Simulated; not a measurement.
# GeBr2: further runs on a relaxed guess, part 2 of 3

Aim: for this structure of GeBr2, compute bands, density of states and charges, tighten the relaxation and compute its phonons.

DFT PBE, scalar-relativistic, plane waves, PAW. Earlier steps stand in the parts before.

**3. Tight relaxation for the response runs, on the response runs' mesh and smearing**

Contents of input.yaml:

```yaml
crystal:
  lattice:
    - [8.537522, 0.006055, 0.0]
    - [0.001884, 7.081559, 0.0]
    - [0.0, 0.0, 30.217114]
  atoms:
    - { symbol: Ge, position: [0.00368, 0.021132, 0.262361] }
    - { symbol: Ge, position: [0.503651, -0.020931, 0.267239] }
    - { symbol: Ge, position: [0.246369, 0.520791, 0.262317] }
    - { symbol: Ge, position: [0.746279, 0.47896, 0.2671] }
    - { symbol: Br, position: [0.222792, 0.185284, 0.213615] }
    - { symbol: Br, position: [0.781652, 0.146666, 0.210639] }
    - { symbol: Br, position: [-0.031653, 0.353258, 0.318808] }
    - { symbol: Br, position: [0.527295, 0.314791, 0.315892] }
    - { symbol: Br, position: [0.281633, 0.854149, 0.318871] }
    - { symbol: Br, position: [0.722976, 0.814985, 0.315923] }
    - { symbol: Br, position: [0.468295, 0.646023, 0.210644] }
    - { symbol: Br, position: [1.027031, 0.684893, 0.213598] }
  periodic: [true, true, false]
basis:
  ecutwfc: 420
kpoints:
  mp_grid: { grid: [4, 4, 1] }
hamiltonian:
  xc: pbe
scf:
  occupations: { method: fixed }
output:
  forces: true
  stress: true
  eigenvalues: true
  write_density: true
  write_potential: true
  elf: true
  volumetric_format: npy
relax:
  adjacent_minimum: "off"
  f_tol: 0.001
  max_steps: 60
  cell: { stress_2d_tol: 0.005 }
```

On the command line:

```bash
> dft run input.yaml --threads 4 --pin off --max-ram 8192MiB --backend cpu --events-out ev --progress --plain --runs-dir out
```

The log of the run:

```text
Warning: RAYON_NUM_THREADS=4 ignored (pool sized by the plan → 4); use --threads N
Engine: dft, aarch64-unknown-linux-gnu
Pseudopotentials: kind: paw
Pseudopotential: Ge, paw, valence charge 14, recommended cutoff 420 eV (normal), Ge.paw
Pseudopotential: Br, paw, valence charge 7, recommended cutoff 420 eV (normal), Br.paw
Functional definition: PBE
  parameter kappa = 0.804
  parameter beta = 0.06672455060314922
  exchange = pbe_x(kappa = kappa, mu = beta*pi^2/3)
  correlation = pbe_c(beta = beta)
Crystal: 12 atoms, lattice volume = 1826.895 Å³
Basis set: ecut = 420 eV, 35743 PW (Γ), exchange–correlation on 120×96×432 points (8 copies of the dense FFT grid, shifted against one another)
Bands: 68, of which v1, the nominal top of the filled ones, is band 56 counted from 1 (55 counted from 0)
Symmetry: 1 space group operations
Space group: P1 (ITA 1), of the structure as read, at distance tolerance 1.2e-4 Å
k-points: 10 of 16 (time reversal used)
Non-local potential: Ge, projectors of the file, l = 0: 2, l = 1: 2, l = 2: 3, l = 3: 1
Non-local potential: Br, projectors of the file, l = 0: 2, l = 1: 2, l = 2: 2
PAW form: soft (Blöchl's): semilocal exchange-correlation on the pseudo side does not see the compensation charge
PAW one-centre angular grid: Ge, 590 points (default); XC on 64 Gauss nodes
PAW one-centre angular grid: Br, 110 points (default); XC on 64 Gauss nodes
Initial density: superposition of atomic densities (neutral atoms: chi_scale 0, normalization atom), corrected by the library's trained network
Initial wavefunctions: pseudopotential atomic-orbital guess
Functional: x = pbe(κ = 0.804, μ = 0.2195149727645171), c = pbe(β = 0.06672455060314922)
SCF iter   1: F=—  HF=-39452.385960 eV  |F-HF|=—  |Δ(HF+E_count)|=         —  Δρ=4.87e-4  dr2=6.48e-3  ethr=1.77e-3  ⟨swp⟩=5.9  Hψ=2691  notcnv=0  defer=85
preconditioner: auto → Resta (q_TF=auto, 1.713 Å⁻¹)  ε∞=1.7  [insulator: Δε(μ)=2.537 eV  Ē_g=9.018 eV  n_scr=146 (ndim 8)  ℏωp=7.4 eV  f_vac=0.770  ε∞_Penn≈1.7  vacuum switching on, ρ_ref=5.9e-3 e/Å³]
SCF iter   2: F=—  HF=-39452.383924 eV  |F-HF|=—  |Δ(HF+E_count)|=   2.04e-3  Δρ=2.28e-4  dr2=1.03e-3  ethr=5.79e-6  ⟨swp⟩=3.8  Hψ=1796  notcnv=0  defer=100
SCF iter   3: F=—  HF=-39452.384869 eV  |F-HF|=—  |Δ(HF+E_count)|=   9.45e-4  Δρ=8.93e-5  dr2=1.67e-4  ethr=9.20e-7  ⟨swp⟩=2.0  Hψ=1202  notcnv=0  defer=100
SCF iter   4: F=—  HF=-39452.385103 eV  |F-HF|=—  |Δ(HF+E_count)|=   2.34e-4  Δρ=2.60e-5  dr2=2.60e-5  ethr=1.49e-7  ⟨swp⟩=2.8  Hψ=1305  notcnv=0  defer=100
SCF iter   5: F=—  HF=-39452.385320 eV  |F-HF|=—  |Δ(HF+E_count)|=   2.17e-4  Δρ=1.67e-5  dr2=3.44e-5  ethr=2.32e-8  ⟨swp⟩=2.7  Hψ=1016  notcnv=0  defer=100
SCF iter   6: F=—  HF=-39452.385317 eV  |F-HF|=—  |Δ(HF+E_count)|=   2.51e-6  Δρ=5.67e-6  dr2=1.52e-6  ethr=2.32e-8  ⟨swp⟩=2.0  Hψ=811  notcnv=0  defer=100
SCF iter   7: F=—  HF=-39452.385319 eV  |F-HF|=—  |Δ(HF+E_count)|=   1.68e-6  Δρ=2.21e-6  dr2=1.34e-7  ethr=1.36e-9  ⟨swp⟩=2.3  Hψ=959  notcnv=0  defer=100
SCF iter   8: F=-39452.385319 eV  HF=-39452.385319 eV  |F-HF|=4.45e-8  |Δ(HF+E_count)|=   2.75e-7  Δρ=6.11e-7  dr2=7.94e-9  ethr=8.93e-11  ⟨swp⟩=26.5  Hψ=7478  notcnv=0
SCF 1 converged in 8 iterations: F = -39452.385319 eV  dr2 = 7.94e-9
  Residual-converged pass: ⟨swp⟩=1.2  Hψ=722  notcnv=0  max |occ|·‖R‖ = 7.0e-9 eV (tolerance 1.0e-8 eV)  dr2=7.94e-9  dr2_onsite=1.82e-9  max |Δocc| = 0.0e0
relax step   1: F+E_penalty+E_count = -39452.38531933 eV  Δ(F+E_penalty+E_count) = +0.000e0 eV  max|allowed force component| = 7.640e-3 eV/Å  Δτ_max = 0.0000 Å  P = -0.008 N/m  Ω = 1826.895 Å³  fix = [c, alpha, beta]  reactions: c +0.000 N/m; alpha +0.000, beta +0.000 N/m/rad  (8 SCF iters, dr2 threshold 1.00e-7 eV, accepted)
[... from here on, the SCF cycles and remarks between the steps are left out ...]
relax step   2: F+E_penalty+E_count = -39452.38541384 eV  Δ(F+E_penalty+E_count) = -9.450e-5 eV  max|allowed force component| = 5.906e-3 eV/Å  Δτ_max = 0.0065 Å  P = -0.003 N/m  Ω = 1826.517 Å³  energy of the carried Pulay correction = +6.380e-6 eV  fix = [c, alpha, beta]  reactions: c +0.000 N/m; alpha -0.000, beta +0.000 N/m/rad  (7 SCF iters, dr2 threshold 3.65e-9 eV, accepted)
relax step   3: F+E_penalty+E_count = -39452.38551671 eV  Δ(F+E_penalty+E_count) = -1.029e-4 eV  max|allowed force component| = 4.515e-3 eV/Å  Δτ_max = 0.0040 Å  P = -0.002 N/m  Ω = 1824.292 Å³  energy of the carried Pulay correction = +4.389e-5 eV  fix = [c, alpha, beta]  reactions: c -0.000 N/m; alpha -0.000, beta +0.000 N/m/rad  (7 SCF iters, dr2 threshold 2.18e-9 eV, accepted)
relax step   4: F+E_penalty+E_count = -39452.38561185 eV  Δ(F+E_penalty+E_count) = -9.515e-5 eV  max|allowed force component| = 6.805e-3 eV/Å  Δτ_max = 0.0075 Å  P = -0.015 N/m  Ω = 1820.631 Å³  energy of the carried Pulay correction = +1.057e-4 eV  fix = [c, alpha, beta]  reactions: c -0.000 N/m; alpha -0.000, beta -0.000 N/m/rad  (8 SCF iters, dr2 threshold 1.27e-9 eV, accepted)
relax step   5: F+E_penalty+E_count = -39452.38565056 eV  Δ(F+E_penalty+E_count) = -3.871e-5 eV  max|allowed force component| = 2.129e-3 eV/Å  Δτ_max = 0.0018 Å  P = -0.001 N/m  Ω = 1820.417 Å³  energy of the carried Pulay correction = +1.093e-4 eV  fix = [c, alpha, beta]  reactions: c -0.000 N/m; alpha +0.000, beta +0.000 N/m/rad  (6 SCF iters, dr2 threshold 2.89e-9 eV, accepted)
relax step   6: F+E_penalty+E_count = -39452.38566202 eV  Δ(F+E_penalty+E_count) = -1.146e-5 eV  max|allowed force component| = 7.155e-4 eV/Å  Δτ_max = 0.0023 Å  P = +0.000 N/m  Ω = 1820.302 Å³  energy of the carried Pulay correction = +1.113e-4 eV  fix = [c, alpha, beta]  reactions: c +0.000 N/m; alpha -0.000, beta +0.000 N/m/rad  (7 SCF iters, dr2 threshold 2.83e-10 eV, accepted)
relax step   7: F+E_penalty+E_count = -39452.38554336 eV  Δ(F+E_penalty+E_count) = +1.187e-4 eV  max|allowed force component| = 7.141e-4 eV/Å  Δτ_max = 0.0000 Å  P = +0.000 N/m  Ω = 1820.302 Å³  fix = [c, alpha, beta]  reactions: c -0.000 N/m; alpha -0.000, beta +0.000 N/m/rad  stress off target by 5.03e-4 N/m on what of the cell is left free  SCF on the basis re-selected at this cell (its energy is not comparable with the rows above)  (9 SCF iters)
basis re-selected at this cell: Δ(F+E_penalty+E_count) = +1.187e-4 eV, ΔP = +0.000 N/m vs the last step (what re-selecting the basis moved, of the pressure what is left beyond the Pulay correction that the steps carried, after the strain that the cell walked since its last selection, with what the two solves' SCF thresholds leave and, on support functions, any second-order correction that the steps lacked; it is no measure of the basis error at this ecutwfc). This SCF's stress stands 5.03e-4 N/m from its target on what of the cell is left free (relax.cell.stress_2d_tol is 5.00e-3 N/m) and its largest allowed force component is 7.14e-4 eV/Å (relax.f_tol is 1.00e-3 eV/Å): within both
WARN: The output density's exchange-correlation potential varies sharply where the density is thin. Do not read a vacuum level from v_tot or v_xc, or from such a field of the output density. On a cell that repeats whose density bears no net charge and no dipole along the vacuum's axis use v_es (v_loc + v_h of the components); under efield.dipole_correction with no amplitude use v_es + v_field, which holds any external_charges[].barrier, or the levels of the report's work_function block, which leave it out; under a non-zero efield.amplitude the vacuum is tilted and has no level; on a cell that repeats and bears such a dipole with no correction it is tilted too, and efield.dipole_correction with no amplitude gives each side of its ramp a level where efield: is served; in a cell that repeats whose density bears a net charge (total_charge, or a fill off its count) it is curved and has none; of a slab under crystal.periodic whose density bears no net charge use v_es, which has a level on each side, short of where the two are joined; of another it falls or rises all the way out and has none; of a slab beside external_charges read slab_vacuum_level instead, which it has where they leave it neutral. The grid or the basis barely resolves most such structure, and the values can differ between equally converged runs; as a rule a tighter scf.convergence.dr2_threshold does not remove it. Where the density itself ripples (under the LDA too) a higher basis.ecutwfc lessens it. The files hold the spikes' plane waves up to the density's cutoff. Files: v_tot_of_output_density and the like, and their columns of v_z.tsv (output.write_potential); v_xc_of_output_density and the like, and their columns of v_comp_z.tsv (output.write_potential_components). Measured: with its Gaussian average of σ = 0.25 Å subtracted twice, the exchange-correlation potential is over 0.1 eV at 155 of the grid points where the equally averaged density (valence and model cores) is under 1e-3 e/Å³, and 0.238 eV at the most among them, at an averaged density of 9.8e-4 e/Å³. The input density's (outcome.potential() and, of a run that writes arrays, v_tot and v_xc) is over 0.1 eV, so measured, at 155 points of its own thin density, 0.238 eV at the most. See output.write_potential in the manual, Limitations
SCF converged after 9 iterations
Free energy (F): -39452.385543 eV
Harris-Foulkes:  -39452.385543 eV  (|F-HF|=8.00e-11)
Internal energy: -39452.385543 eV  (E = F + TS)
E sigma→0 (E₀):  -39452.385543 eV
Fermi energy:    -6.641932 eV
--- Per-component energies (eV) ---
  E_band       = -2055.412627
  E_kinetic    = 1491.063107
  E_local      = -128002.839979  (includes V_loc(G=0)·N_el)
  E_nonlocal   = 2209.815313
  E_hartree    = 62305.528525
  E_xc         = -2409.131192
  E_vxc        = -1073.455114  (∫ρ·V_xc dr)
  E_paw        = -26024.087594  (= ΣΔE_a)
  E_vpaw       = -1291.054178  (= ΣTr[D̂ρ^β])
  E_aug_tail   = 0.001170  (compensation charges beyond the density's cutoff)
  E_ewald      = 50977.265106
  E_smearing   = -0.000000  (= −TS)
  E_closure    = 0.000000  (closes the sum)
  Σ components = -39452.385543   (vs F -39452.385543, Δ=0.00e0)
--- Forces (eV/Å), atoms counted from 1 ---
  atom   1  Ge     0.00071412    -0.00034137    -0.00007340
  atom   2  Ge    -0.00041421     0.00029477    -0.00011223
  atom   3  Ge     0.00057144    -0.00042768     0.00048944
  atom   4  Ge    -0.00070496     0.00051206     0.00035235
  atom   5  Br    -0.00006474     0.00011493     0.00018740
  atom   6  Br    -0.00017005    -0.00033637    -0.00055095
  atom   7  Br     0.00014259     0.00021376     0.00035902
  atom   8  Br     0.00001155    -0.00019500    -0.00026485
  atom   9  Br     0.00006417     0.00015024    -0.00001964
  atom  10  Br     0.00013085    -0.00047364     0.00007320
  atom  11  Br     0.00000521    -0.00004235    -0.00009577
  atom  12  Br    -0.00028598     0.00053066    -0.00034465
  max |Σ_I F_I| component: 7.00e-8 eV/Å
--- 2D stress c σ (N/m, compression-positive) ---
       -0.000106      -0.000082      -0.000000
       -0.000082       0.000492       0.000000
       -0.000000       0.000000       0.000000
  P = ½ c Tr σ = 0.0002 N/m
--- Band table (eV; the first three rows and the last of 10) ---
  k-point 0: bands = ["-30.5266", "-30.5239", "-30.5226", "-30.5226", "-30.5192", "-30.5187", "-30.5183", "-30.5170", "-30.5089", "-30.5085", "-30.5081", "-30.5078", "-30.5074", "-30.5064", "-30.5059", "-30.5056", "-30.4985", "-30.4980", "-30.4970", "-30.4969", "-20.8826", "-20.5151", "-20.4032", "-20.3029", "-20.2482", "-20.2476", "-20.1984", "-20.1875", "-13.7318", "-13.7102", "-13.6014", "-13.1024", "-10.2789", "-9.7758", "-9.7690", "-9.6372", "-9.5052", "-9.3274", "-8.9661", "-8.9060", "-8.6683", "-8.4175", "-8.3961", "-8.2597", "-8.0286", "-7.9670", "-7.8346", "-7.8003", "-7.7877", "-7.7743", "-7.6745", "-7.5886", "-7.2376", "-7.1527", "-6.8000", "-6.6795", "-4.1250", "-3.1476", "-3.0427", "-2.9660", "-2.7152", "-2.5945", "-2.3125", "-2.2935", "-2.2875", "-1.9763", "-1.9527", "-1.8918"]
[... 3 lines left out ...]
--- Relaxed structure (6 steps of the walk, 6 accepted, 1 SCFs on fresh bases) ---
  F+E_penalty+E_count = -39452.38554336 eV   max|allowed force component| = 7.141e-4 eV/Å   (the final SCF, on the basis selected at the relaxed cell)
  cell:  # Å, volume = 1820.3016 Å³
    - [8.513237582329458, 0.0018951465648189472, -1.2197170158398764e-117]
    - [-0.0015679507617943561, 7.076126497317503, -4.0707708242869816e-117]
    - [-4.304663516190765e-117, -1.7368892369503545e-116, 30.217114]
  atoms:
    - { symbol: Ge, position: [0.003273227589339939, 0.020042102966190575, 0.26237910811639525] }
    - { symbol: Ge, position: [0.5033015633888391, -0.020004251432366317, 0.26714666324429925] }
    - { symbol: Ge, position: [0.24669356430386832, 0.520006077156427, 0.2623523892524469] }
    - { symbol: Ge, position: [0.7467275374211308, 0.4799500471175431, 0.26712228366021995] }
    - { symbol: Br, position: [0.22351595716905365, 0.18366343133522975, 0.2135035447331222] }
    - { symbol: Br, position: [0.7805049310530433, 0.14727000022786588, 0.2106870437332582] }
    - { symbol: Br, position: [-0.030503864429927623, 0.35273851517285326, 0.3188160776248032] }
    - { symbol: Br, position: [0.5264863896459672, 0.3163355796147661, 0.3159976846215667] }
    - { symbol: Br, position: [0.2804944588355571, 0.8528461410121982, 0.3188230281768232] }
    - { symbol: Br, position: [0.7235474645703988, 0.8163940288746976, 0.3159993014531464] }
    - { symbol: Br, position: [0.46950441946589916, 0.6471482109786455, 0.2106777610408428] }
    - { symbol: Br, position: [1.0264543509868298, 0.6836111169759493, 0.21350211434307648] }
```

Run time: 4.1 min. Hardware: 4 threads of Arm Neoverse V2, shared host; peak memory 3.1 GiB.

The steps of the relaxation:

```csv
step,energy from step 1 (eV/cell),largest force component (eV/Å),area (Å²)
1,0.0000,0.0076,60.459
2,-0.0001,0.0059,60.446
3,-0.0002,0.0045,60.373
4,-0.0003,0.0068,60.252
5,-0.0003,0.0021,60.245
6,-0.0003,0.0007,60.241
7,-0.0002,0.0007,60.241
```

Step 1 is the start. The plane-wave basis is chosen anew at step 7, where the geometry repeats and the energy can jump.

```csv
,before,after
a (Å),8.538,8.513
b (Å),7.082,7.076
γ (°),89.9,90.0
area (Å²/atom),5.04,5.02
thickness between outermost nuclei (Å),3.27,3.27
shortest distance (Å),2.610,2.616
layer group,p-1 (No. 2),p2_1/b11 (No. 17)
```

Density in a lattice plane of the grid's cell (edges 8.51 and 7.08 Å, at 0.211 of the third edge), which holds Br.

Ten even steps from '0' (0.01 e/Å³) to '9' (1.14 e/Å³):
```
000000000000000000000000
111000000000000000000001
664200000123210000000013
999510001379852000000148
328720002795694100000169
879620013882595100000149
675210002599973100000024
111000000134321000000001
000000000000000000000000
000011110000000000000000
000246631000000001232100
001599984100000025897310
002792396100000149649720
002697894100000159528831
001257642000000137998520
000011110000000012343100
```
Columns run along the first of these edges and rows up along the second, over one cell in 24 and 16 even steps from the bottom left corner. Atoms in the plane (fractional): Br at (0.22, 0.18), Br at (0.78, 0.15), Br at (0.47, 0.65), Br at (0.03, 0.68).

ELF in the same plane.

Ten even steps from ' ' (0.00) to '@' (0.89):
```
....      ......        ..      ::++****==..    
****++--..        ..::--::..        ..      ..==
@@@@@@%%++..    --##%%%%%%##==..          --##%%
++==%%@@##::  ::##@@@@@@@@@@%%++..      --##@@@@
    ==@@%%--  --%%@@++  ::%%@@##::      --%%@@##
==--##@@##::  --%%@@--  ..%%@@##::      ::##@@@@
@@@@@@##==....::**@@@@##%%@@@@++..      ..==%%@@
####++--..    ..--##%%@@@@@@**::  ......  ..--##
....      ....    ..==****++..      ..        ..
    ..--++****==..      ..        ..::--::..    
  ..++%%@@@@@@%%##--          ..==##%%%%%%##--  
  ::##@@%%==++@@@@##--      ..++%%@@@@@@@@@@##::
  --%%@@==    **@@%%--      ::##@@%%..  ++@@%%--
  ::##@@##::==@@@@##::      ::##@@##    --@@%%--
  ..==##@@@@@@@@%%==..      ..++@@@@%%##@@@@**::
    ..--++######--    ......  ::**@@@@@@%%**--..
```
Columns run along the first of these edges and rows up along the second, over one cell in 24 and 16 even steps from the bottom left corner. Atoms in the plane (fractional): Br at (0.22, 0.18), Br at (0.78, 0.15), Br at (0.47, 0.65), Br at (0.03, 0.68).

Both are smooth fields of the valence electrons: close to the nuclei they are not physical.

The highest ELF values outside the cores: 0.91 in the shell around Br, 0.9 Å from Br; 0.91 beside Br, off the lines to its neighbours, 1.0 Å from Br; 0.65 beside Ge, off the lines to its neighbours, 1.3 Å from Ge.

**4. A further run, with the input changed**

Contents of input.yaml:

```yaml
crystal:
  lattice:
    - [8.5132375823, 0.0018951466, 0.0]
    - [-0.0015679508, 7.0761264973, 0.0]
    - [0.0, 0.0, 30.217114]
  atoms:
    - { symbol: Ge, position: [0.0032732276, 0.020042103, 0.2623791081], spin: 2.0 }
    - { symbol: Ge, position: [0.5033015634, -0.0200042514, 0.2671466632] }
    - { symbol: Ge, position: [0.2466935643, 0.5200060772, 0.2623523893] }
    - { symbol: Ge, position: [0.7467275374, 0.4799500471, 0.2671222837] }
    - { symbol: Br, position: [0.2235159572, 0.1836634313, 0.2135035447] }
    - { symbol: Br, position: [0.7805049311, 0.1472700002, 0.2106870437] }
    - { symbol: Br, position: [-0.0305038644, 0.3527385152, 0.3188160776] }
    - { symbol: Br, position: [0.5264863896, 0.3163355796, 0.3159976846] }
    - { symbol: Br, position: [0.2804944588, 0.852846141, 0.3188230282] }
    - { symbol: Br, position: [0.7235474646, 0.8163940289, 0.3159993015] }
    - { symbol: Br, position: [0.4695044195, 0.647148211, 0.210677761] }
    - { symbol: Br, position: [1.026454351, 0.683611117, 0.2135021143] }
  periodic: [true, true, false]
basis:
  ecutwfc: 420
kpoints:
  mp_grid: { grid: [4, 4, 1] }
hamiltonian:
  xc: pbe
scf:
  occupations: { method: fixed }
  max_iter: 100
output:
  forces: true
  eigenvalues: true
  stress: true
```

On the command line:

```bash
> dft run input.yaml --threads 4 --pin off --max-ram 8192MiB --backend cpu --events-out ev --progress --plain --runs-dir out
```

The log of the run:

```text
Error: inconsistent input (magnetization.spin_polarized): false but per-atom `spin:`, `per_species`, `initial_magnetization`, `magnetic_field`, or `spin_locking` is set
```

Run time: 0.02 s. Hardware: 4 threads of Arm Neoverse V2, shared host; peak memory 0.031 GiB.

**5. What went wrong**

The program refused the input before any cycle. The line that matters: «inconsistent input (magnetization.spin_polarized): false but per-atom `spin:`, `per_species`, `initial_magnetization`, `magnetic_field`, or `spin_locking` is set»

Moments need two spin channels, and the input asks for one.

What to do: make the spin settings agree.

(Continued in part 3 of 3.)
